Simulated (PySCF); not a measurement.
# FeCl₄−: ligand-field states, part 2 of 3

PySCF 2.14.0. Atoms count from 0.

## Step 5: Ligand-field states: state-averaged CASSCF (angle to the S4 axis at 60°)

What the job is given:

```
{"job": {"kind": "lf", "basis": {"metal": "x2c-TZVPall", "ligand": "x2c-SVPall"}, "nevpt": true, "reuse": true}, "charge": -1, "metal": "Fe", "open_shell": "d5"}
Fe     0.000000     0.000000     0.000000
Cl     1.368652     1.368652     1.117500
Cl    -1.368652    -1.368652     1.117500
Cl    -1.368652     1.368652    -1.117500
Cl     1.368652    -1.368652    -1.117500
```

Method: state-averaged CASSCF of the metal d shell, SC-NEVPT2 on the averaged canonical orbitals, state-interaction spin-orbit coupling.

The log of the run:

```text
basis functions 120, electrons 95, active (5e, 5o)
start from the orbitals of the previous structure
stage 1: DIIS on the effective Fock matrix, level shift 0.30
cycle   1  E = -3112.7292285982  dE = -3.113e+03  max|g| = 2.366e+00
cycle   2  E = -3113.7087140290  dE = -9.795e-01  max|g| = 5.221e-01
cycle   3  E = -3113.9324589234  dE = -2.237e-01  max|g| = 1.018e+00
cycle   4  E = -3114.2962463959  dE = -3.638e-01  max|g| = 1.545e-01
cycle   5  E = -3114.3626811913  dE = -6.643e-02  max|g| = 2.381e-01
cycle   6  E = -3114.3765818727  dE = -1.390e-02  max|g| = 1.561e-01
cycle   7  E = -3113.7688997915  dE =  6.077e-01  max|g| = 8.768e-01
cycle   8  E = -3110.8334402602  dE =  2.935e+00  max|g| = 1.869e+00
cycle   9  E = -3108.6906170893  dE =  2.143e+00  max|g| = 2.368e+00
cycle  10  E = -3107.9129735443  dE =  7.776e-01  max|g| = 2.578e+00
cycle  11  E = -3107.6869729296  dE =  2.260e-01  max|g| = 2.642e+00
cycle  12  E = -3107.6021253015  dE =  8.485e-02  max|g| = 2.670e+00
cycle  13  E = -3107.6020823109  dE =  4.299e-05  max|g| = 2.665e+00
cycle  14  E = -3107.6000988283  dE =  1.983e-03  max|g| = 2.664e+00
cycle  15  E = -3107.5230069149  dE =  7.709e-02  max|g| = 2.714e+00
cycle  16  E = -3107.8292297423  dE = -3.062e-01  max|g| = 2.592e+00
cycle  17  E = -3110.2338700220  dE = -2.405e+00  max|g| = 2.008e+00
stage 2: quasi-Newton rotations from the point of smallest gradient
cycle  19  E = -3114.4071218005  dE = -1.109e-01  max|g| = 9.196e-02
cycle  20  E = -3114.4150293535  dE = -7.908e-03  max|g| = 5.623e-02
cycle  21  E = -3114.4233304515  dE = -8.301e-03  max|g| = 9.171e-03
cycle  22  E = -3114.4235876680  dE = -2.572e-04  max|g| = 5.386e-03
cycle  23  E = -3114.4237016150  dE = -1.139e-04  max|g| = 1.059e-03
cycle  24  E = -3114.4237055440  dE = -3.929e-06  max|g| = 4.261e-04
cycle  25  E = -3114.4237060223  dE = -4.783e-07  max|g| = 9.778e-05
cycle  26  E = -3114.4237060426  dE = -2.037e-08  max|g| = 1.956e-05
cycle  27  E = -3114.4237060439  dE = -1.291e-09  max|g| = 6.927e-06
converged average energy = -3114.4237060439

 mult deg   label        CASSCF/cm-1   NEVPT2/cm-1
   6   1   6A1                 0.0           0.0
   4   1   4A2             27146.5       20467.6
   4   2   4E              29256.4       24299.5
   4   1   4B2             29475.3       25020.5
   4   2   4E              30048.8       26624.0
   4   1   4A1             31028.4       28385.0
   4   1   4B1             31364.8       28784.9
   4   1   4A1             31319.2       28888.6
   4   1   4B2             36421.2       30287.6
   2   2   2E              40019.0       30921.9
   4   2   4E              36704.1       32114.6
   4   1   4A1             39195.4       34594.2
   4   1   4B1             39259.1       34640.9
   2   1   2B2             41703.4       34819.5
   2   1   2B1             41207.4       34838.8
   2   1   2A2             41446.6       35158.0
   4   2   4E              39177.7       35759.9
   2   1   2B2             42305.7       36574.2
   2   1   2A1             42870.3       38070.5
   4   1   4A2             39788.5       38148.7
   2   2   2E              43240.4       38761.6
   2   2   2E              43038.3       38957.6
   2   2   2E              46799.0       40132.1
   2   1   2B1             43750.6       40540.1
   2   1   2A1             47931.1       40950.8
   2   1   2A2             49249.7       41336.4
   2   1   2B2             47749.7       41522.0
   2   1   2A1             44523.7       41899.5
   2   1   2B1             49191.6       43249.2
   2   2   2E              50383.9       43559.2
   4   2   4E              51806.2       45404.4
   2   1   2B2             51900.3       45678.7
   4   1   4A2             52086.2       45793.3
   2   2   2E              52497.0       46661.4
   4   1   4B1             54213.4       47549.2
   2   1   2B1             52557.5       47655.7
   4   2   4E              53501.5       47700.3
   2   1   2A2             53982.1       48603.5
   2   1   2A1             54721.3       48619.1
   2   1   2A1             55473.4       48760.5
   2   2   2E              54608.3       49795.7
   2   1   2B1             55324.6       50087.3
   2   1   2B1             56333.8       50465.7
   2   2   2E              56416.0       50677.9
   4   1   4B2             55354.7       51187.8
   2   1   2A2             56077.6       51456.4
   2   1   2B2             58136.2       51484.4
   2   2   2E              55804.2       51771.8
   2   2   2E              57411.9       52558.5
   2   2   2E              59509.9       52699.9
   2   1   2B2             59228.2       54695.5
   2   1   2A1             59121.6       55129.6
   2   2   2E              61241.4       55168.0
   2   1   2A2             59063.2       55448.7
   2   1   2A2             61862.8       55561.3
   2   1   2B2             59463.1       55956.3
   2   1   2B1             61846.1       56012.3
   2   1   2A1             66042.9       56452.7
   2   2   2E              62169.6       59263.9
   2   1   2B1             74260.8       64040.4

spin-orbit levels / cm-1
      0.00  x2  6A1 1.00
      0.06  x2  6A1 1.00
      0.19  x2  6A1 1.00
  20455.85  x2  4A2 1.00
  20471.43  x2  4A2 1.00
  24268.04  x2  4E 0.99
  24273.70  x2  4E 1.00
  24285.01  x2  4E 0.98
  24310.01  x2  4E 0.99
  25021.68  x2  4B2 0.99
  25026.26  x2  4B2 0.98
  26577.09  x2  4E 1.00
  26601.95  x2  4E 0.99
  26630.11  x2  4E 0.99
  26665.51  x2  4E 1.00
  28373.93  x2  4A1 1.00
  28388.92  x2  4A1 1.00
  28776.38  x2  4B1 0.99
  28783.09  x2  4B1 0.99
  28877.14  x2  4A1 0.99
  28890.86  x2  4A1 0.99
  30215.14  x2  4B2 0.95 4E 0.03
  30245.31  x2  4B2 0.94
  30801.98  x2  2E 0.96 4B2 0.03
  31084.99  x2  2E 0.98
  31785.81  x2  4E 0.99
  32038.39  x2  4E 0.97
  32236.10  x2  4E 0.97
  32447.08  x2  4E 0.97
  34498.28  x2  4B1 0.77 4E 0.13 4A1 0.08
```

It took 8.2 s on 1 thread of Arm Neoverse V1, shared host; peak memory 0.31 GiB.

From this job:

```csv
quantity,value
spin-orbit constant ζ,400 cm⁻¹
```

Powder susceptibility:

```csv
T (K),χT (cm³ K/mol),μ(eff)
2,4.384,5.92
20,4.385,5.92
100,4.385,5.92
300,4.385,5.92
```

## Step 6: Ligand-field states: state-averaged CASSCF (angle to the S4 axis at 65°)

What the job is given:

```
{"job": {"kind": "lf", "basis": {"metal": "x2c-TZVPall", "ligand": "x2c-SVPall"}, "nevpt": true, "reuse": true}, "charge": -1, "metal": "Fe", "open_shell": "d5"}
Fe     0.000000     0.000000     0.000000
Cl     1.432314     1.432314     0.944552
Cl    -1.432314    -1.432314     0.944552
Cl    -1.432314     1.432314    -0.944552
Cl     1.432314    -1.432314    -0.944552
```

Method: state-averaged CASSCF of the metal d shell, SC-NEVPT2 on the averaged canonical orbitals, state-interaction spin-orbit coupling.

The log of the run:

```text
basis functions 120, electrons 95, active (5e, 5o)
start from the orbitals of the previous structure
stage 1: DIIS on the effective Fock matrix, level shift 0.30
cycle   1  E = -3113.8786554280  dE = -3.114e+03  max|g| = 1.075e+00
cycle   2  E = -3113.9913036939  dE = -1.126e-01  max|g| = 5.418e-01
cycle   3  E = -3114.0883035186  dE = -9.700e-02  max|g| = 8.001e-01
cycle   4  E = -3114.2964696476  dE = -2.082e-01  max|g| = 1.519e-01
cycle   5  E = -3114.3886616539  dE = -9.219e-02  max|g| = 1.411e-01
cycle   6  E = -3114.3270766251  dE =  6.159e-02  max|g| = 1.312e-01
cycle   7  E = -3113.9932561052  dE =  3.338e-01  max|g| = 4.686e-01
cycle   8  E = -3113.1660191343  dE =  8.272e-01  max|g| = 9.902e-01
cycle   9  E = -3112.4269018851  dE =  7.391e-01  max|g| = 1.340e+00
cycle  10  E = -3111.6302897219  dE =  7.966e-01  max|g| = 1.526e+00
cycle  11  E = -3110.9199002928  dE =  7.104e-01  max|g| = 1.644e+00
cycle  12  E = -3110.4108238376  dE =  5.091e-01  max|g| = 1.842e+00
cycle  13  E = -3109.7500641914  dE =  6.608e-01  max|g| = 2.058e+00
cycle  14  E = -3109.5043355980  dE =  2.457e-01  max|g| = 2.094e+00
cycle  15  E = -3109.2409112560  dE =  2.634e-01  max|g| = 2.138e+00
stage 2: quasi-Newton rotations from the point of smallest gradient
cycle  17  E = -3114.3591766033  dE = -3.210e-02  max|g| = 2.711e-01
cycle  18  E = -3114.4090498435  dE = -4.987e-02  max|g| = 5.783e-02
cycle  19  E = -3114.4136911812  dE = -4.641e-03  max|g| = 9.214e-03
cycle  20  E = -3114.4140560452  dE = -3.649e-04  max|g| = 6.183e-03
cycle  21  E = -3114.4141141153  dE = -5.807e-05  max|g| = 1.259e-03
cycle  22  E = -3114.4141161426  dE = -2.027e-06  max|g| = 3.063e-04
cycle  23  E = -3114.4141163131  dE = -1.705e-07  max|g| = 4.371e-05
cycle  24  E = -3114.4141163180  dE = -4.895e-09  max|g| = 1.263e-05
cycle  25  E = -3114.4141163184  dE = -3.897e-10  max|g| = 4.748e-06
converged average energy = -3114.4141163184

 mult deg   label        CASSCF/cm-1   NEVPT2/cm-1
   6   1   6A1                 0.0           0.0
   4   1   4A2             25417.2       17579.5
   4   1   4B2             28074.6       21668.2
   4   2   4E              28323.9       23273.5
   4   2   4E              30186.5       26047.6
   4   1   4A1             30737.0       28002.9
   4   1   4B1             31381.9       28815.9
   4   1   4A1             31360.3       28944.9
   2   2   2E              39034.0       29142.4
   4   1   4B2             35631.4       29895.5
   4   2   4E              35807.2       31715.8
   2   1   2B1             39937.6       32237.2
   2   1   2A2             39895.3       32312.8
   2   1   2B2             41047.2       34068.4
   4   1   4B1             39132.5       34451.5
   4   1   4A1             39085.2       34482.7
   2   1   2A1             41681.1       35221.1
   2   1   2B2             42434.6       36192.0
   4   2   4E              40076.3       36446.9
   2   2   2E              45330.3       37477.3
   2   2   2E              42240.5       37521.6
   2   1   2A2             47414.2       38216.4
   2   2   2E              43548.7       39460.1
   2   1   2B1             43294.6       39750.4
   4   1   4A2             41127.1       39886.6
   2   1   2A1             47188.8       40592.6
   2   2   2E              49178.7       41688.0
   2   1   2A1             44423.0       41699.6
   2   1   2B2             48074.7       41744.5
   2   1   2B1             47945.3       42324.2
   2   1   2B2             51132.6       44322.4
   2   2   2E              51695.3       45114.6
   2   1   2A1             54080.5       46656.0
   4   1   4A2             52666.8       46809.2
   4   2   4E              53261.8       47032.0
   2   1   2B1             53087.0       47502.7
   4   2   4E              53021.8       47512.2
   4   1   4B1             54389.6       47835.5
   2   1   2A1             54723.5       48128.9
   2   1   2A2             53676.5       48215.4
   2   1   2B1             56405.2       50212.0
   2   2   2E              54566.3       50253.4
   2   1   2B1             55768.9       50665.7
   2   2   2E              55686.1       50791.2
   2   2   2E              56823.7       51569.7
   2   1   2B2             58523.6       51985.1
   2   1   2A2             56645.5       52020.4
   2   1   2B2             57220.0       52400.5
   2   2   2E              57661.8       53094.3
   2   2   2E              60022.5       53183.9
   4   1   4B2             57230.4       54264.2
   2   1   2A1             65006.0       55652.8
   2   1   2A1             60542.9       56680.8
   2   1   2B2             60397.7       56847.2
   2   1   2A2             62850.4       57158.0
   2   2   2E              61964.9       57200.0
   2   1   2A2             60353.7       57332.0
   2   1   2B1             62774.6       57933.1
   2   2   2E              63200.4       59907.4
   2   1   2B1             74310.8       63915.3

spin-orbit levels / cm-1
      0.00  x2  6A1 1.00
      0.38  x2  6A1 1.00
      1.15  x2  6A1 1.00
  17571.49  x2  4A2 1.00
  17586.65  x2  4A2 1.00
  21642.71  x2  4B2 0.98
  21649.86  x2  4B2 0.99
  23227.19  x2  4E 1.00
  23277.52  x2  4E 0.99
  23303.49  x2  4E 0.99
  23310.22  x2  4E 0.99
  25972.46  x2  4E 0.99
  25993.30  x2  4E 0.99
  26032.59  x2  4E 0.99
  26113.21  x2  4E 1.00
  27991.72  x2  4A1 1.00
  28007.48  x2  4A1 1.00
  28802.74  x2  4B1 0.99
  28805.56  x2  4B1 0.95 2E 0.04
  28919.46  x2  4A1 0.98
  28947.65  x2  4A1 1.00
  29029.21  x2  2E 0.93 4B1 0.04
  29310.20  x2  2E 0.96
  29851.43  x2  4B2 0.95
  29893.17  x2  4B2 0.97
  31400.58  x2  4E 0.99
  31624.53  x2  4E 0.97
  31814.40  x2  4E 0.97
  32033.18  x2  4E 0.95
  32299.31  x2  2B1 0.96
```

It took 8 s on 1 thread of Arm Neoverse V1, shared host; peak memory 0.31 GiB.

In short:

```csv
quantity,value
spin-orbit constant ζ,400 cm⁻¹
```

Powder susceptibility:

```csv
T (K),χT (cm³ K/mol),μ(eff)
2,4.358,5.90
20,4.385,5.92
100,4.385,5.92
300,4.385,5.92
```

## Step 7: Ligand-field states: state-averaged CASSCF (angle to the S4 axis at 72°)

What the job is given:

```
{"job": {"kind": "lf", "basis": {"metal": "x2c-TZVPall", "ligand": "x2c-SVPall"}, "nevpt": true, "reuse": true}, "charge": -1, "metal": "Fe", "open_shell": "d5"}
Fe     0.000000     0.000000     0.000000
Cl     1.503034     1.503034     0.690653
Cl    -1.503034    -1.503034     0.690653
Cl    -1.503034     1.503034    -0.690653
Cl     1.503034    -1.503034    -0.690653
```

Level: state-averaged CASSCF of the metal d shell, SC-NEVPT2 on the averaged canonical orbitals, state-interaction spin-orbit coupling.

The log of the run:

```text
basis functions 120, electrons 95, active (5e, 5o)
start from the orbitals of the previous structure
stage 1: DIIS on the effective Fock matrix, level shift 0.30
cycle   1  E = -3113.3709078447  dE = -3.113e+03  max|g| = 1.254e+00
cycle   2  E = -3114.1573481327  dE = -7.864e-01  max|g| = 3.392e-01
cycle   3  E = -3114.2708652446  dE = -1.135e-01  max|g| = 3.664e-01
cycle   4  E = -3113.9786696045  dE =  2.922e-01  max|g| = 5.351e-01
cycle   5  E = -3113.4578669839  dE =  5.208e-01  max|g| = 9.087e-01
cycle   6  E = -3112.0859644098  dE =  1.372e+00  max|g| = 1.551e+00
cycle   7  E = -3110.2996563337  dE =  1.786e+00  max|g| = 1.914e+00
cycle   8  E = -3109.3729795943  dE =  9.267e-01  max|g| = 2.054e+00
cycle   9  E = -3108.8444009151  dE =  5.286e-01  max|g| = 2.233e+00
cycle  10  E = -3108.6733276905  dE =  1.711e-01  max|g| = 2.286e+00
cycle  11  E = -3108.6937412485  dE = -2.041e-02  max|g| = 2.281e+00
cycle  12  E = -3109.0875601016  dE = -3.938e-01  max|g| = 2.204e+00
cycle  13  E = -3109.4719979784  dE = -3.844e-01  max|g| = 2.113e+00
cycle  14  E = -3110.2975810305  dE = -8.256e-01  max|g| = 1.934e+00
cycle  15  E = -3111.2740359402  dE = -9.765e-01  max|g| = 1.630e+00
stage 2: quasi-Newton rotations from the point of smallest gradient
cycle  17  E = -3114.2846492977  dE = -1.273e-01  max|g| = 4.385e-01
cycle  18  E = -3114.3660270051  dE = -8.138e-02  max|g| = 1.539e-01
cycle  19  E = -3114.3938781710  dE = -2.785e-02  max|g| = 1.379e-02
cycle  20  E = -3114.3946536528  dE = -7.755e-04  max|g| = 4.322e-03
cycle  21  E = -3114.3947865310  dE = -1.329e-04  max|g| = 2.002e-03
cycle  22  E = -3114.3947988700  dE = -1.234e-05  max|g| = 5.192e-04
cycle  23  E = -3114.3948000125  dE = -1.143e-06  max|g| = 2.782e-04
cycle  24  E = -3114.3948001268  dE = -1.142e-07  max|g| = 8.717e-05
cycle  25  E = -3114.3948001453  dE = -1.855e-08  max|g| = 1.954e-05
cycle  26  E = -3114.3948001466  dE = -1.272e-09  max|g| = 1.000e-05
cycle  27  E = -3114.3948001469  dE = -2.537e-10  max|g| = 2.172e-06
converged average energy = -3114.3948001469

 mult deg   label        CASSCF/cm-1   NEVPT2/cm-1
   6   1   6A1                 0.0           0.0
   4   1   4A2             22803.8       13335.0
   4   1   4B2             25110.3       15647.0
   4   2   4E              25085.3       17577.6
   2   2   2E              37288.6       26465.1
   4   2   4E              30810.8       27165.5
   4   1   4A1             30262.5       27389.6
   2   1   2A2             37453.4       28056.3
   2   1   2B1             37715.1       28238.6
   4   1   4B1             31312.8       28699.8
   4   1   4A1             31432.8       29022.7
   2   1   2B2             39104.4       30149.3
   2   1   2A1             39330.2       30272.0
   4   1   4B2             35145.7       30306.3
   4   2   4E              35037.6       31425.5
   2   2   2E              39672.5       31950.7
   2   1   2A2             44453.2       33362.8
   4   1   4B1             38859.2       34034.9
   2   2   2E              42762.3       34200.4
   4   1   4A1             38924.2       34317.4
   2   1   2B1             40873.2       34715.9
   2   1   2B2             42364.8       35458.4
   4   2   4E              40954.8       37039.8
   2   2   2E              43597.9       38249.9
   2   2   2E              47348.1       39422.3
   2   1   2A1             46237.8       40028.8
   2   1   2B1             45810.5       40124.1
   2   1   2A1             44077.6       40832.2
   2   1   2B2             48068.2       41519.8
   2   1   2A1             51981.3       42025.3
   4   1   4A2             43119.7       42089.6
   2   2   2E              49624.0       42634.9
   2   1   2B2             50430.3       43871.3
   2   1   2B1             52760.7       46315.0
   4   2   4E              53374.4       46724.0
   2   1   2A2             53015.7       47283.2
   2   1   2A1             53719.2       47327.0
   2   2   2E              53333.4       48094.2
   4   1   4B1             54854.2       48584.1
   4   1   4A2             53707.6       48689.0
   2   1   2B2             58219.1       49544.3
   2   2   2E              55517.1       49585.1
   2   1   2B1             56291.1       50743.9
   2   1   2B2             55255.6       51745.5
   4   2   4E              56170.7       52451.3
   2   2   2E              57495.8       52615.2
   2   1   2A2             57689.2       52976.2
   2   1   2B1             59157.3       53834.1
   2   2   2E              61080.6       54818.8
   2   2   2E              59759.2       55845.1
   2   1   2A1             61958.8       56029.5
   2   1   2A1             63948.4       56615.3
   4   1   4B2             60470.6       59134.0
   2   1   2A2             62335.5       59441.9
   2   1   2B2             62586.1       59554.3
   2   1   2A2             64479.3       60114.6
   2   2   2E              63512.4       60270.8
   2   2   2E              64954.1       60887.6
   2   1   2B1             64877.0       61510.7
   2   1   2B1             74503.0       64180.7

spin-orbit levels / cm-1
      0.00  x2  6A1 1.00
      1.05  x2  6A1 1.00
      3.15  x2  6A1 1.00
  13334.65  x2  4A2 1.00
  13346.14  x2  4A2 1.00
  15609.34  x2  4B2 0.98
  15626.82  x2  4B2 0.99
  17475.98  x2  4E 1.00
  17583.96  x2  4E 0.99
  17653.48  x2  4E 0.99
  17700.43  x2  4E 0.98
  26176.81  x2  2E 0.87 4E 0.12
  26409.76  x2  2E 0.81 4E 0.17
  27092.67  x2  4E 0.99
  27228.95  x2  4E 0.99
  27277.99  x2  4E 0.86 2E 0.12
  27344.01  x2  4E 0.75 2E 0.15 4A1 0.09
  27385.04  x2  4A1 0.90 4E 0.08
  27388.86  x2  4A1 0.96
  27956.46  x2  2A2 0.89 4A1 0.08
  28273.05  x2  2B1 0.94
  28638.65  x2  4B1 0.95 2B2 0.04
  28703.37  x2  4B1 0.99
  29025.26  x2  4A1 1.00
  29122.21  x2  4A1 0.91 2A2 0.08
  30156.51  x2  2B2 0.91 4B1 0.05
  30289.28  x2  4B2 0.79 2A1 0.18
  30305.95  x2  4B2 0.95
  30335.34  x2  2A1 0.80 4B2 0.18
  31172.09  x2  4E 1.00
```

Run time: 8.3 s. Hardware: 1 thread of Arm Neoverse V1, shared host; peak memory 0.31 GiB.

In short:

```csv
quantity,value
spin-orbit constant ζ,401 cm⁻¹
```

Powder susceptibility:

```csv
T (K),χT (cm³ K/mol),μ(eff)
2,4.230,5.82
20,4.382,5.92
100,4.384,5.92
300,4.384,5.92
```

[end of part 2 of 3]
